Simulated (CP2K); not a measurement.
# PBE/TZV2P-MOLOPT-PBE-GTH (core potential) run of CH2I2 (SMILES ICI), part 2 of 2

CP2K 2026.2.

## 3. The triplet, same level

File molecule.xyz:

```xyz
5

I     -0.649400    -0.998600     1.624400
C     -0.133200     0.090700    -0.122200
I      1.923900     0.045000    -0.642100
H     -0.403500     1.126400     0.047700
H     -0.688000    -0.337100    -0.949100
```

File molecule.inp:

```
&GLOBAL
 PROJECT_NAME molecule
 RUN_TYPE ENERGY
 PRINT_LEVEL MEDIUM
&END

&FORCE_EVAL
 METHOD QS
 &DFT
  BASIS_SET_FILE_NAME BASIS_MOLOPT_UZH
  POTENTIAL_FILE_NAME POTENTIAL_UZH
  MULTIPLICITY 3
  LSD T
  ! Quickstep
  &QS
   METHOD GPW
   EPS_DEFAULT 1.0E-10
  &END
  ! real-space grids
  &MGRID
   CUTOFF 400
   REL_CUTOFF 50
   NGRIDS 4
  &END
  ! cluster boundary conditions
  &POISSON
   PERIODIC NONE
   POISSON_SOLVER MULTIPOLE
  &END
  &SCF
   SCF_GUESS ATOMIC
   EPS_SCF 1.0E-06
   MAX_SCF 50
   &OT
    MINIMIZER CG
    PRECONDITIONER FULL_ALL
   &END
   &OUTER_SCF
    EPS_SCF 1.0E-06
    MAX_SCF 10
   &END
  &END
  ! exchange and correlation
  &XC
   &XC_FUNCTIONAL PBE
   &END
  &END
  ! extra output
  &PRINT
   &MOMENTS
    PERIODIC F
    REFERENCE COM
    MAX_MOMENT 1
   &END
   &MO_CUBES
    NLUMO 1
    NHOMO -1
    WRITE_CUBE F
   &END
   &HIRSHFELD OFF
   &END
  &END
 &END
 &SUBSYS
  ! vacuum box
  &CELL
   ABC 9.6 9.1 9.6
   PERIODIC NONE
  &END
  &TOPOLOGY
   COORD_FILE_NAME molecule.xyz
   COORD_FILE_FORMAT XYZ
   &CENTER_COORDINATES
   &END
  &END
  &KIND I
   BASIS_SET TZV2P-MOLOPT-PBE-GTH-q7
   POTENTIAL GTH-PBE-q7
  &END
  &KIND C
   BASIS_SET TZV2P-MOLOPT-PBE-GTH-q4
   POTENTIAL GTH-PBE-q4
  &END
  &KIND H
   BASIS_SET TZV2P-MOLOPT-PBE-GTH-q1
   POTENTIAL GTH-PBE-q1
  &END
 &END
&END
```

Command:

```console
$ OMP_NUM_THREADS=1 cp2k.psmp -i molecule.inp > molecule.out 2>&1
```

Output:

```text
CP2K| version string:                                       CP2K version 2026.2
 CP2K| Input file name                                              molecule.inp

 GLOBAL| Basis set file name                                    BASIS_MOLOPT_UZH
 GLOBAL| Potential file name                                       POTENTIAL_UZH
 GLOBAL| Coordinate file name                                       molecule.xyz
 GLOBAL| Method name                                                        CP2K
 GLOBAL| Project name                                                   molecule
 GLOBAL| Run type                                                         ENERGY
 GLOBAL| FFT library                                                       FFTW3
 GLOBAL| Diagonalization library                                       ScaLAPACK
 GLOBAL| Global print level                                               MEDIUM
 GLOBAL| Total number of message passing processes                             1
 GLOBAL| Number of threads for this process                                    1
 GLOBAL| CPU model name                                                  UNKNOWN

 CELL| Volume [angstrom^3]:                                           838.656000
 CELL| Vector a [angstrom]:       9.600     0.000     0.000   |a| =     9.600000
 CELL| Vector b [angstrom]:       0.000     9.100     0.000   |b| =     9.100000
 CELL| Vector c [angstrom]:       0.000     0.000     9.600   |c| =     9.600000
 CELL| Angle (b,c), alpha [degree]:                                    90.000000
 CELL| Angle (a,c), beta  [degree]:                                    90.000000
 CELL| Angle (a,b), gamma [degree]:                                    90.000000
 CELL| Numerically orthorhombic:                                             YES
 CELL| Periodicity                                                          NONE

 GENERATE|  Preliminary Number of Bonds generated:                             0
 GENERATE|  Achieved consistency in connectivity generation.

 PW_GRID| Information for grid number                                          1
 PW_GRID| Cutoff [a.u.]                                                     34.5
 PW_GRID| spherical cutoff:                                                   NO
 PW_GRID|   Bounds   1              0      49                Points:          50
 PW_GRID|   Bounds   2              0      49                Points:          50
 PW_GRID|   Bounds   3              0      49                Points:          50
 PW_GRID| Volume element (a.u.^3)  0.4528E-01     Volume (a.u.^3)      5659.5313
 PW_GRID| Grid span                                                    HALFSPACE

 DFT| Spin unrestricted (spin-polarized) Kohn-Sham calculation               UKS
 DFT| Multiplicity                                                             3
 DFT| Number of spin states                                                    2
 DFT| Charge                                                                   0
 DFT| Self-interaction correction (SIC)                                       NO
 DFT| Cutoffs: density                                              1.000000E-10
 DFT|          gradient                                             1.000000E-10
 DFT|          tau                                                  1.000000E-10
 DFT|          cutoff_smoothing_range                               0.000000E+00
 DFT| XC density smoothing                                                  NONE
 DFT| XC derivatives                                                          PW

 FUNCTIONAL| PBE:

 QS| Method:                                                                 GPW
 QS| Density plane wave grid type                        NON-SPHERICAL FULLSPACE
 QS| Number of grid levels:                                                    4
 QS| Density cutoff [a.u.]:                                                200.0
 QS| Multi grid cutoff [a.u.]: 1) grid level                               200.0
 QS|                           2) grid level                                66.7
 QS|                           3) grid level                                22.2
 QS|                           4) grid level                                 7.4
 QS| Grid level progression factor:                                          3.0
 QS| Relative density cutoff [a.u.]:                                        25.0
 QS| Interaction thresholds: eps_pgf_orb:                                1.0E-05
 QS|                         eps_filter_matrix:                          0.0E+00
 QS|                         eps_core_charge:                            1.0E-12
 QS|                         eps_rho_gspace:                             1.0E-10
 QS|                         eps_rho_rspace:                             1.0E-10
 QS|                         eps_gvg_rspace:                             1.0E-05
 QS|                         eps_ppl:                                    1.0E-02
 QS|                         eps_ppnl:                                   1.0E-07

 ATOMIC KIND INFORMATION

  1. Atomic kind: I                                     Number of atoms:       2

     Orbital Basis Set                                   TZV2P-MOLOPT-PBE-GTH-q7

       Number of orbital shell sets:                                           1
       Number of orbital shells:                                               9
       Number of primitive Cartesian functions:                                4
[... 155 lines left out ...]
  Decoupling Energy:                                               0.0007613992
[... 5 lines left out ...]
  Decoupling Energy:                                               0.0020372676
[... 5 lines left out ...]
  Decoupling Energy:                                               0.0003167276
[... 5 lines left out ...]
  Decoupling Energy:                                               0.0007433947
[... 5 lines left out ...]
  Decoupling Energy:                                               0.0003910825
[... 5 lines left out ...]
  Decoupling Energy:                                               0.0003840794
[... 5 lines left out ...]
  Decoupling Energy:                                               0.0003480255
[... 5 lines left out ...]
  Decoupling Energy:                                               0.0003441065
[... 5 lines left out ...]
  Decoupling Energy:                                               0.0003930742
[... 5 lines left out ...]
  Decoupling Energy:                                               0.0003795981
[... 5 lines left out ...]
  Decoupling Energy:                                               0.0003688999
[... 5 lines left out ...]
  Decoupling Energy:                                               0.0003950435
[... 5 lines left out ...]
  Decoupling Energy:                                               0.0003897165
[... 5 lines left out ...]
  Decoupling Energy:                                               0.0004066856
[... 5 lines left out ...]
  Decoupling Energy:                                               0.0003931413
[... 5 lines left out ...]
  Decoupling Energy:                                               0.0003923696
[... 5 lines left out ...]
  Decoupling Energy:                                               0.0003986634
[... 5 lines left out ...]
  Decoupling Energy:                                               0.0003942313
[... 5 lines left out ...]
  Decoupling Energy:                                               0.0003934440
[... 5 lines left out ...]
  Decoupling Energy:                                               0.0003912304
[... 5 lines left out ...]
  Decoupling Energy:                                               0.0003958129
[... 5 lines left out ...]
  Decoupling Energy:                                               0.0003948110
[... 5 lines left out ...]
  Decoupling Energy:                                               0.0003938167
[... 5 lines left out ...]
  Decoupling Energy:                                               0.0003950100
[... 5 lines left out ...]
  Decoupling Energy:                                               0.0003948862
[... 5 lines left out ...]
  Decoupling Energy:                                               0.0003948084
[... 5 lines left out ...]
  Decoupling Energy:                                               0.0003947288
[... 5 lines left out ...]
  Decoupling Energy:                                               0.0003946621
[... 5 lines left out ...]
  Decoupling Energy:                                               0.0003947971
[... 5 lines left out ...]
  Decoupling Energy:                                               0.0003947430
[... 5 lines left out ...]
  Decoupling Energy:                                               0.0003947414
[... 5 lines left out ...]
  Decoupling Energy:                                               0.0003946538
[... 5 lines left out ...]
  Decoupling Energy:                                               0.0003947536
    49 OT CG       0.23E+00    2.1     0.00000140       -29.6458360990 -1.31E-09
  Decoupling Energy:                                               0.0003947547
     - OT LS       0.31E+00    1.2                      -29.6458360996
  Decoupling Energy:                                               0.0003947550
    50 OT CG       0.31E+00    2.0     0.00000099       -29.6458360997 -6.90E-10

  *** SCF run converged in    50 steps ***

  Electronic density on regular grids:        -20.0000000000       -0.0000000000
  Core density on regular grids:               19.9999999964       -0.0000000036
  Total charge density on r-space grids:       -0.0000000036
  Total charge density g-space grids:          -0.0000000036

  Overlap energy of the core charge distribution:               0.00000077231167
  Self energy of the core charge distribution:                -65.51088883929737
  Core Hamiltonian energy:                                     15.10287579455797
  Hartree energy:                                              27.68864737523359
  Exchange-correlation energy:                                 -6.92647120249412

  Total energy:                                               -29.64583609968826

  outer SCF iter =    1 RMS gradient =   0.99E-06 energy =        -29.6458360997
  outer SCF loop converged in   1 iterations or   99 steps

  Integrated spin density:                                          2.0000000000
  Integrated absolute spin density:                                 2.0399498419
  Ideal and single determinant S**2 :                    2.000000       2.003680

 !-----------------------------------------------------------------------------!
                     Mulliken Population Analysis

 #  Atom  Element  Kind  Atomic population (alpha,beta) Net charge  Spin moment
       1     I        1         3.920649     3.086909    -0.007558     0.833740
       2     C        2         2.230009     1.845883    -0.075892     0.384125
       3     I        1         3.920713     3.083810    -0.004522     0.836903
       4     H        3         0.464233     0.491595     0.044171    -0.027362
       5     H        3         0.464396     0.491803     0.043801    -0.027407
 # Total charge and spin       11.000000     9.000000    -0.000000     2.000000

 !-----------------------------------------------------------------------------!

 ELECTRIC/MAGNETIC MOMENTS
  Reference Point [Bohr]              9.02504166      7.63696486      9.29538580
  Charges
    Electronic=    -20.00000000    Core=    20.00000000    Total=    -0.00000000
  Dipoles are based on the traditional operator.
  Dipole moment [Debye]
    X= -0.8058141E+00 Y=  0.6193167E+00 Z= -0.6663162E+00  Total=      1.2152641

  Eigenvalues of the occupied subspace spin            1
 ---------------------------------------------
      -0.71823972     -0.65271548     -0.57159157     -0.40540763
      -0.36848567     -0.34463740     -0.27028543     -0.25996933
      -0.25053598     -0.24212847     -0.10263110
 Fermi Energy [eV] :   -2.792734

  Eigenvalues of the occupied subspace spin            2
 ---------------------------------------------
      -0.70030157     -0.63311546     -0.55783781     -0.39814019
      -0.33941695     -0.33087426     -0.24478997     -0.24200878
      -0.23384356
 Fermi Energy [eV] :   -6.363207

  Using OT eigensolver for additional unoccupied orbitals spin            1
  Lowest Eigenvalues of the unoccupied subspace spin            1
 -----------------------------------------------------
 WARNING : did not converge in ot_eigensolver
 number of iterations          299  exceeded maximum
 current gradient / target gradient   1.0757631984226190E-004  /    1.0000000000000001E-005
      -0.04536043

  Using OT eigensolver for additional unoccupied orbitals spin            2
  Lowest Eigenvalues of the unoccupied subspace spin            2
 -----------------------------------------------------
 WARNING : did not converge in ot_eigensolver
 number of iterations          299  exceeded maximum
 current gradient / target gradient   2.2385059262648117E-005  /    1.0000000000000001E-005
      -0.22437548

 HOMO - LUMO gap [eV] :    1.558414
 HOMO - LUMO gap [eV] :    0.257639

 ENERGY| Total FORCE_EVAL ( QS ) energy [hartree]            -29.645836099688260

 MEMORY| Estimated peak process memory [MiB]                                 941

 -------------------------------------------------------------------------------
 ----                             MULTIGRID INFO                            ----
 -------------------------------------------------------------------------------
 count for grid        1:          17013          cutoff [a.u.]          200.00
 count for grid        2:          20238          cutoff [a.u.]           66.67
 count for grid        3:           8972          cutoff [a.u.]           22.22
 count for grid        4:           3822          cutoff [a.u.]            7.41
 total gridlevel count  :          50045

 -------------------------------------------------------------------------------
 -                                                                             -
 -                                T I M I N G                                  -
 -                                                                             -
 -------------------------------------------------------------------------------
 SUBROUTINE                       CALLS  ASD         SELF TIME        TOTAL TIME
                                MAXIMUM       AVERAGE  MAXIMUM  AVERAGE  MAXIMUM
 CP2K                                 1  1.0    0.095    0.095  159.213  159.213
 qs_energies                          1  2.0    0.000    0.000  158.692  158.692
 scf_env_do_scf                       1  3.0    0.000    0.000  155.617  155.617
 scf_env_do_scf_inner_loop           99  4.0    0.008    0.008  153.687  153.687
 qs_ks_update_qs_env                100  5.0    0.001    0.001  124.011  124.011
 rebuild_ks_matrix                   99  6.0    0.000    0.000  124.000  124.000
 qs_ks_build_kohn_sham_matrix        99  7.0    0.013    0.013  124.000  124.000
 qs_vxc_create                       99  8.0    0.002    0.002  105.472  105.472
 fft_wrap_pw1pw2                   2445 10.1    0.042    0.042   80.571   80.571
 fft_wrap_pw1pw2_200               1545 11.7    0.369    0.369   77.339   77.339
 xc_rho_set_and_dset_create          99 10.0    1.381    1.381   76.943   76.943
 xc_vxc_pw_create                    50  9.0    0.913    0.913   67.666   67.666
 xc_functional_eval                  99 11.0    0.001    0.001   49.411   49.411
 pbe_lsd_eval                        99 12.0   49.410   49.410   49.410   49.410
 xc_pw_derive                       894 11.0    0.009    0.009   47.933   47.933
 -------------------------------------------------------------------------------

 -------------------------------------------------------------------------------
```

Wall time 2.7 min (1 thread of Arm Neoverse V1, shared host); peak memory 0.92 GiB.

## 4. Summary of results

The summary covers parts 1 to 2.

At PBE/TZV2P-MOLOPT-PBE-GTH (core potential):

```
                                        quantity         value
                           singlet: total energy  -29.77195 Eh
                          singlet: dipole moment        1.23 D
                            singlet: HOMO energy      -6.13 eV
                            singlet: LUMO energy      -2.58 eV
                          singlet: HOMO–LUMO gap       3.56 eV
                           triplet: total energy  -29.64584 Eh
                          triplet: dipole moment        1.22 D
     triplet: HOMO energy (highest over α and β)      -2.79 eV
                                   triplet: ⟨S²⟩         2.004
vertical energy of the triplet above the singlet      3.432 eV
```

**Reading.** At this shape the triplet lies 3.43 eV (331 kJ/mol) above the singlet.
